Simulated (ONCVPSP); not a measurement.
# Pseudopotential generation for chlorine: ONCV, PBE

Do these settings give a usable potential? It is generated, then checked for transferability, scattering, ghosts and hardness.

The numbers are computed with ONCVPSP 4.0.1.1 (patched build) (PBE, scalar-relativistic, spin-unpolarised reference atom).

## (1) Starting point

Typed settings, in words:

```
element                 : chlorine (Cl, Z = 17)
type                    : optimised norm-conserving Vanderbilt (ONCV)
frozen core             : [Ne]
valence charge          : 7
reference configuration : 3s2 3p3 (charge +2)
partial waves           : 3s: rc 1.35 bohr, ncon 4, nbas 8, qcut 4.7 1/bohr, local; 3p: rc 1.40 bohr, ncon 3, nbas 7, qcut 6.9 1/bohr, 2 projectors, debl 3 Ha; d scattering state at 0.05 Ha: rc 1.45 bohr, ncon 4, nbas 9, qcut 6.3 1/bohr, 1 projector
local potential         : the s channel
core correction         : Teter function, fcfact 4, rcfact 1.3
```

The outer shells as boxes (Hund's rule for the drawing; the calculation is spin-unpolarised):

```
[Ne] core
3s [↑↓]
3p [↑ ][↑ ][↑ ]
```

## (2) Generating the potential

Contents of Cl.dat:

```
# ATOM AND REFERENCE CONFIGURATION
# atsym  z   nc   nv     iexc    psfile
  Cl 17.00    3    2        4      upf
#
#   n    l    f
    1    0    2.00
    2    0    2.00
    2    1    6.00
    3    0    2.00
    3    1    3.00
#
# PSEUDOPOTENTIAL AND OPTIMIZATION
# lmax
    2
#
#   l,   rc,      ep,       ncon, nbas, qcut
    0    1.35    0.00    4    8    4.70
    1    1.40    0.00    3    7    6.90
    2    1.45    0.05    4    9    6.30
#
# LOCAL POTENTIAL
# lloc, lpopt,  rc(5),   dvloc0
    0    5    1.35    0.00
#
# VANDERBILT-KLEINMAN-BYLANDER PROJECTORs
# l, nproj, debl
    0    0    0.70
    1    2    3.00
    2    1    1.70
#
# MODEL CORE CHARGE
# icmod, fcfact, rcfact
    3    4.00    1.30
#
# LOG DERIVATIVE ANALYSIS
# epsh1, epsh2, depsh
   -3.00    5.00    0.02
#
# OUTPUT GRID
# rlmax, drl
    6.00    0.01
#
# TEST CONFIGURATIONS
# ncnf
    4
# nvcnf
#   n    l    f
    2
    3    0    2.00
    3    1    5.00
#
    2
    3    0    2.00
    3    1    4.00
#
    2
    3    0    2.00
    3    1    2.00
#
    2
    3    0    2.00
    3    1    4.50
#
```

On the command line:

```
$ oncvpsp.x < Cl.dat > Cl.out
```

The output, Cl.out (without the consistency checks and plot data):

```text
ONCVPSP  (Optimized Norm-Conservinng Vanderbilt PSeudopotential)
scalar-relativistic version 4.0.1.1, modified

#   n    l    f        energy (Ha)
    1    0    2.00    -1.0216288E+02
    2    0    2.00    -1.0311326E+01
    2    1    6.00    -8.0703510E+00
    3    0    2.00    -1.6506631E+00
    3    1    3.00    -1.1643952E+00

Reference configufation results
  iterations    21
  all-electron total energy (Ha)   -4.59988241D+02

Begin loop to  construct optimized pseudo wave functions
and semi-local pseudopoentials for all angular momenta

Calculating optimized projector #   1

 for l=   0

    Fraction of norm inside rc  0.473302
    Optimizing pswf for qcut=   4.70 a_B^-1,  ecut=  11.04 Ha
    Residual kinetic energy error=  7.61D-03 Ha

    Energy error per electron        Cutoff
         Ha          eV             Ha
         0.01000     0.27211       10.44
         0.00100     0.02721       46.83
         0.00010     0.00272       91.30
         0.00001     0.00027      105.19

   Wellstate for l =  1  n =  5
     eigenvalue =   1.8356
     asymptotic potential =   2.3356
     half-point radius =  2.9135

Calculating optimized projector #   1

 for l=   1

    Fraction of norm inside rc  0.414236
    Optimizing pswf for qcut=   6.89 a_B^-1,  ecut=  23.74 Ha
    Residual kinetic energy error=  1.62D-05 Ha

    Energy error per electron        Cutoff
         Ha          eV             Ha
         0.01000     0.27211        5.72
         0.00100     0.02721       13.75
         0.00010     0.00272       19.91
         0.00001     0.00027       28.54

Calculating optimized projector #   2

 for l=   1

    Fraction of norm inside rc  0.066164
    Optimizing pswf for qcut=   6.89 a_B^-1,  ecut=  23.74 Ha
    Residual kinetic energy error=  3.11D-05 Ha

    Energy error per electron        Cutoff
         Ha          eV             Ha
         0.01000     0.27211        7.25
         0.00100     0.02721       12.95
         0.00010     0.00272       20.88
         0.00001     0.00027       35.46

WARNING wellstate: moderately localized bound state found for n= 3 l=  2
WARNING scattering state with energy  0.05000000
WARNING will be used for the first projector

   Wellstate for l =  2  n =  4
     eigenvalue =   0.0500
     asymptotic potential =   0.5500
     half-point radius =  4.7662

Calculating optimized projector #   1

 for l=   2

    Fraction of norm inside rc  0.137062
    Optimizing pswf for qcut=   6.30 a_B^-1,  ecut=  19.86 Ha
    Residual kinetic energy error=  2.32D-03 Ha

    Energy error per electron        Cutoff
         Ha          eV             Ha
         0.01000     0.27211       15.74
         0.00100     0.02721       30.12
         0.00010     0.00272      132.54
         0.00001     0.00027      153.97

Construct Vanderbilt / Kleinmman-Bylander projectors

B matrix Hermiticity error, ll=   1
   1   2   -1.6716E-04

  Orthonormal projector coefficients -2.1258E+00  1.0304E+00

Model core correction analysis
  based on d2Exc/dn_idn_j

d2excae - all-electron derivatives

   -4.455807D-02   -4.008307D-02
   -4.008358D-02   -3.819453D-02

d2excps - pseudofunction derivatives with no core correction

   -4.699845D-02   -4.215773D-02
   -4.215922D-02   -3.995605D-02

rms 2nd derivative error    2.101841E-03

rmatch, rhocmatch    0.8346    2.8150

Teter function model core charge with specified parameters

d2excps - pseudofunction derivatives with core correction

   -4.390612D-02   -4.014478D-02
   -4.014597D-02   -3.851840D-02

rms 2nd derivative error    3.666205E-04

Pseudoatom total energy  -13.531514

Diagnostic tests using Vanderbilt-Kleinman-Bylander pseudopotentials
  1 or more projectors used as specified by nproj input data

   l    rcore       rmatch      e in        delta e   norm test  slope test

   0   1.3548664   1.3960031  -1.6506631  -0.0000109   0.9999992   1.0000361

   1   1.4043791   1.4470191  -1.1643952   0.0000080   1.0000510   1.0002033
   1   1.4043791   1.4470191   1.8356048   0.0000078   1.0002435   1.0002435

   2   1.4557012   1.4998995   0.0500000   0.0000094   1.0000041   1.0000041

 Testing for bound ghosts
   n   l    E NL Schr. Eq   E Basis Diag.   E Cutoff

   2   1       -1.164387       -1.158931    112.05

   3   2       -0.512432       -0.478486    162.55

 Testing for highly-localized positive-energy ghosts
       l    <radius>/rc     E Basis Diag.   E Cutoff

Test configuration 0

   n   l     f        eae           eps        diff
   1   0  2.0000 -102.16287788
   2   0  2.0000  -10.31132582
   2   1  6.0000   -8.07035097
   3   0  2.0000   -1.65066312   -1.65067403   -1.09D-05
   3   1  3.0000   -1.16439521   -1.16438724    7.97D-06

    Total energies and differences
      AE_ref= -4.59988241D+02  AE_tst= -4.59988241D+02  dif=  0.00D+00
      PS_ref= -1.35315141D+01  PS_tst= -1.35315141D+01  dif=  1.78D-14
      PSP excitation error= -1.78D-14

Test configuration 1

   n   l     f        eae           eps        diff
   1   0  2.0000 -101.10868280
   2   0  2.0000   -9.28644538
   2   1  6.0000   -7.04225176
   3   0  2.0000   -0.76041725   -0.76071474   -2.97D-04
   3   1  5.0000   -0.31586689   -0.31616866   -3.02D-04

    Total energies and differences
      AE_ref= -4.59988241D+02  AE_tst= -4.61433302D+02  dif= -1.45D+00
      PS_ref= -1.35315141D+01  PS_tst= -1.49773365D+01  dif= -1.45D+00
      PSP excitation error=  7.61D-04

Test configuration 2

   n   l     f        eae           eps        diff
   1   0  2.0000 -101.58997250
   2   0  2.0000   -9.75782389
   2   1  6.0000   -7.51474620
   3   0  2.0000   -1.17943899   -1.17979198   -3.53D-04
   3   1  4.0000   -0.71388463   -0.71429435   -4.10D-04

    Total energies and differences
      AE_ref= -4.59988241D+02  AE_tst= -4.60923400D+02  dif= -9.35D-01
      PS_ref= -1.35315141D+01  PS_tst= -1.44670065D+01  dif= -9.35D-01
      PSP excitation error=  3.34D-04

Test configuration 3

   n   l     f        eae           eps        diff
   1   0  2.0000 -102.81896836
   2   0  2.0000  -10.93703232
   2   1  6.0000   -8.69929363
   3   0  2.0000   -2.16371979   -2.16269572    1.02D-03
   3   1  2.0000   -1.65791535   -1.65649546    1.42D-03

    Total energies and differences
      AE_ref= -4.59988241D+02  AE_tst= -4.58580469D+02  dif=  1.41D+00
      PS_ref= -1.35315141D+01  PS_tst= -1.21242501D+01  dif=  1.41D+00
      PSP excitation error=  5.07D-04

Test configuration 4

   n   l     f        eae           eps        diff
   1   0  2.0000 -101.33708112
   2   0  2.0000   -9.51096942
   2   1  6.0000   -7.26722044
   3   0  2.0000   -0.96249087   -0.96284987   -3.59D-04
   3   1  4.5000   -0.50749013   -0.50788719   -3.97D-04

    Total energies and differences
      AE_ref= -4.59988241D+02  AE_tst= -4.61228144D+02  dif= -1.24D+00
      PS_ref= -1.35315141D+01  PS_tst= -1.47719828D+01  dif= -1.24D+00
      PSP excitation error=  5.65D-04
```

Wall time 3.4 s (1 thread of Neoverse-N1, shared host).

Partial waves on a coarse radial grid (AE all-electron, PS pseudo):

| r (bohr) | 3p AE | 3p PS |
| --- | --- | --- |
| 0.072 | -0.1446 | 0.0058 |
| 0.145 | -0.3248 | 0.0235 |
| 0.217 | -0.4069 | 0.0522 |
| 0.290 | -0.3919 | 0.0921 |
| 0.362 | -0.3080 | 0.1413 |
| 0.435 | -0.1814 | 0.2000 |
| 0.507 | -0.0379 | 0.2651 |
| 0.580 | 0.1110 | 0.3365 |
| 0.652 | 0.2513 | 0.4100 |
| 0.725 | 0.3810 | 0.4851 |
| 0.798 | 0.4949 | 0.5581 |
| 0.870 | 0.5906 | 0.6256 |
| 0.942 | 0.6700 | 0.6866 |
| 1.015 | 0.7343 | 0.7400 |
| 1.088 | 0.7830 | 0.7836 |
| 1.160 | 0.8171 | 0.8161 |
| 1.232 | 0.8387 | 0.8379 |
| 1.305 | 0.8494 | 0.8491 |
| 1.378 | 0.8504 | 0.8504 |
| 1.450 | 0.8433 | 0.8433 |
| 1.522 | 0.8296 | 0.8295 |
| 1.595 | 0.8101 | 0.8101 |
| 1.668 | 0.7862 | 0.7861 |
| 1.740 | 0.7592 | 0.7592 |
| 1.812 | 0.7298 | 0.7297 |
| 1.885 | 0.6981 | 0.6981 |

Densities times 4π (e/bohr³); a dash where the program caps the true core:

| r (bohr) | pseudo valence | true core | model core |
| --- | --- | --- | --- |
| 0.072 | 0.4861 | – | 11.1 |
| 0.217 | 0.663 | – | 9.918 |
| 0.362 | 1.067 | – | 7.889 |
| 0.507 | 1.646 | – | 5.559 |
| 0.652 | 2.221 | 13.69 | 3.439 |
| 0.798 | 2.663 | 3.877 | 1.832 |
| 0.942 | 2.909 | 1.101 | 0.8339 |
| 1.088 | 2.866 | 0.3076 | 0.3056 |
| 1.232 | 2.516 | 0.08759 | 0.08662 |
| 1.378 | 2.01 | 0.02452 | 0.01559 |
| 1.522 | 1.52 | 0.007026 | 0.001091 |
| 1.668 | 1.1 | 0.001983 | 4.979e-05 |
| 1.812 | 0.7784 | 0.0005719 | 0.0002377 |

## (3) The configuration tests of the same run

Energies count from the reference configuration 3s2 3p3; the error is all-electron less pseudo.

| valence configuration | charge | ΔE all-electron (eV) | error AE − PS (meV) |
| --- | --- | --- | --- |
| 3s2 3p5 | 0 | -39.322 | +21 |
| 3s2 3p4 | +1 | -25.447 | +9.1 |
| 3s2 3p2 | +3 | 38.307 | +14 |
| 3s2 3p4.5 | +0.5 | -33.739 | +15 |

## (4) Scattering by logarithmic derivatives

Taken from the files of the generation run. The phase is arctan(r·R′/R) of the radial function R, unwrapped, with energies in Ha. A pole is an energy at which the radial function vanishes at the test radius. The pseudo phase is shifted by a multiple of π to meet the all-electron one at the reference energy. Levels narrower than the energy grid can be missing from the poles. The last column is the largest difference on the grid between −0.5 and +0.5 Ha.

| channel | radius (bohr) | reference (Ha) | poles AE | poles PS | window around the reference with phases within 0.05 rad (Ha) | largest difference near zero (rad) |
| --- | --- | --- | --- | --- | --- | --- |
| s | 1.37 | -1.65 | 1.68 | 1.29 | below 2.0 | 0.014 |
| p | 1.42 | -1.16 | 1.80 | 1.80 | the whole range | 0.000 |
| d | 1.47 | 0.05 | 1.73 | 1.83 | below 2.9 | 0.002 |

Phases (rad) along the scan:

| E (Ha) | s AE | s PS | p AE | p PS |
| --- | --- | --- | --- | --- |
| -2.98 | 0.263 | 0.242 | 0.775 | 0.773 |
| -2.54 | -0.194 | -0.206 | 0.518 | 0.516 |
| -2.10 | -0.635 | -0.638 | 0.104 | 0.103 |
| -1.66 | -0.944 | -0.944 | -0.413 | -0.413 |
| -1.22 | -1.139 | -1.140 | -0.829 | -0.829 |
| -0.78 | -1.267 | -1.271 | -1.088 | -1.088 |
| -0.34 | -1.355 | -1.363 | -1.247 | -1.248 |
| 0.10 | -1.421 | -1.433 | -1.353 | -1.353 |
| 0.54 | -1.472 | -1.490 | -1.429 | -1.429 |
| 0.98 | -1.515 | -1.538 | -1.487 | -1.487 |
| 1.42 | -1.551 | -1.583 | -1.534 | -1.534 |
| 1.86 | -1.584 | -1.628 | -1.576 | -1.576 |
| 2.30 | -1.615 | -1.677 | -1.614 | -1.614 |
| 2.74 | -1.645 | -1.734 | -1.652 | -1.652 |
| 3.18 | -1.676 | -1.810 | -1.691 | -1.692 |
| 3.62 | -1.709 | -1.925 | -1.735 | -1.736 |
| 4.06 | -1.746 | -2.138 | -1.788 | -1.790 |
| 4.50 | -1.791 | -2.621 | -1.856 | -1.861 |
| 4.94 | -1.847 | -3.497 | -1.952 | -1.965 |

## (5) Plane-wave cutoff and ghosts

From the same output: the cutoffs (Ha) at which the residual kinetic energy of the hardest occupied pseudo-wave falls to 1 and 0.1 mHa per electron are 47 Ha and 91 Ha.

The program's own ghost test: no bound ghost flagged; no localised positive-energy state flagged.

Cutoff (Ha) at which the first wave of each channel reaches a given error (Ha per electron):

| error | s | p | d |
| --- | --- | --- | --- |
| 1.0e-02 | 10.4 | 5.7 | 15.7 |
| 3.2e-03 | 19.1 | 7.3 | 18.9 |
| 1.0e-03 | 46.8 | 13.7 | 30.1 |
| 3.2e-04 | 81.5 | 17.4 | 85.4 |
| 1.0e-04 | 91.3 | 19.9 | 132.5 |
| 3.2e-05 | 98.2 | 22.4 | 144.5 |
| 1.0e-05 | 105.2 | 28.5 | 154.0 |

## (6) What came out

| quantity | value |
| --- | --- |
| cutoffs for 1 and 0.1 mHa per electron, occupied waves | 47 Ha and 91 Ha |
| bound ghosts | none found |
| GHOST(+) flags | none at low energy |
| largest test error (AE − PS) | +21 meV, for 3s2 3p5 |
| largest phase difference near zero energy, channels read | 0.014 rad |
| rms error of d²Exc/dn², without and with the model core | 2.10 and 0.37 mHa |

By total energies transferability is good: the largest error is 21 meV on 39.3 eV, for 3s2 3p5. It counts as hard, with 47 Ha needed at the looser tolerance. At the looser tolerance the 3s wave is the slowest; 3p needs 14 Ha. The program's ghost test flags no bound state. Near zero energy the phases of the channels with partial waves agree within 0.014 rad. All of this concerns the isolated atom, not yet a solid.
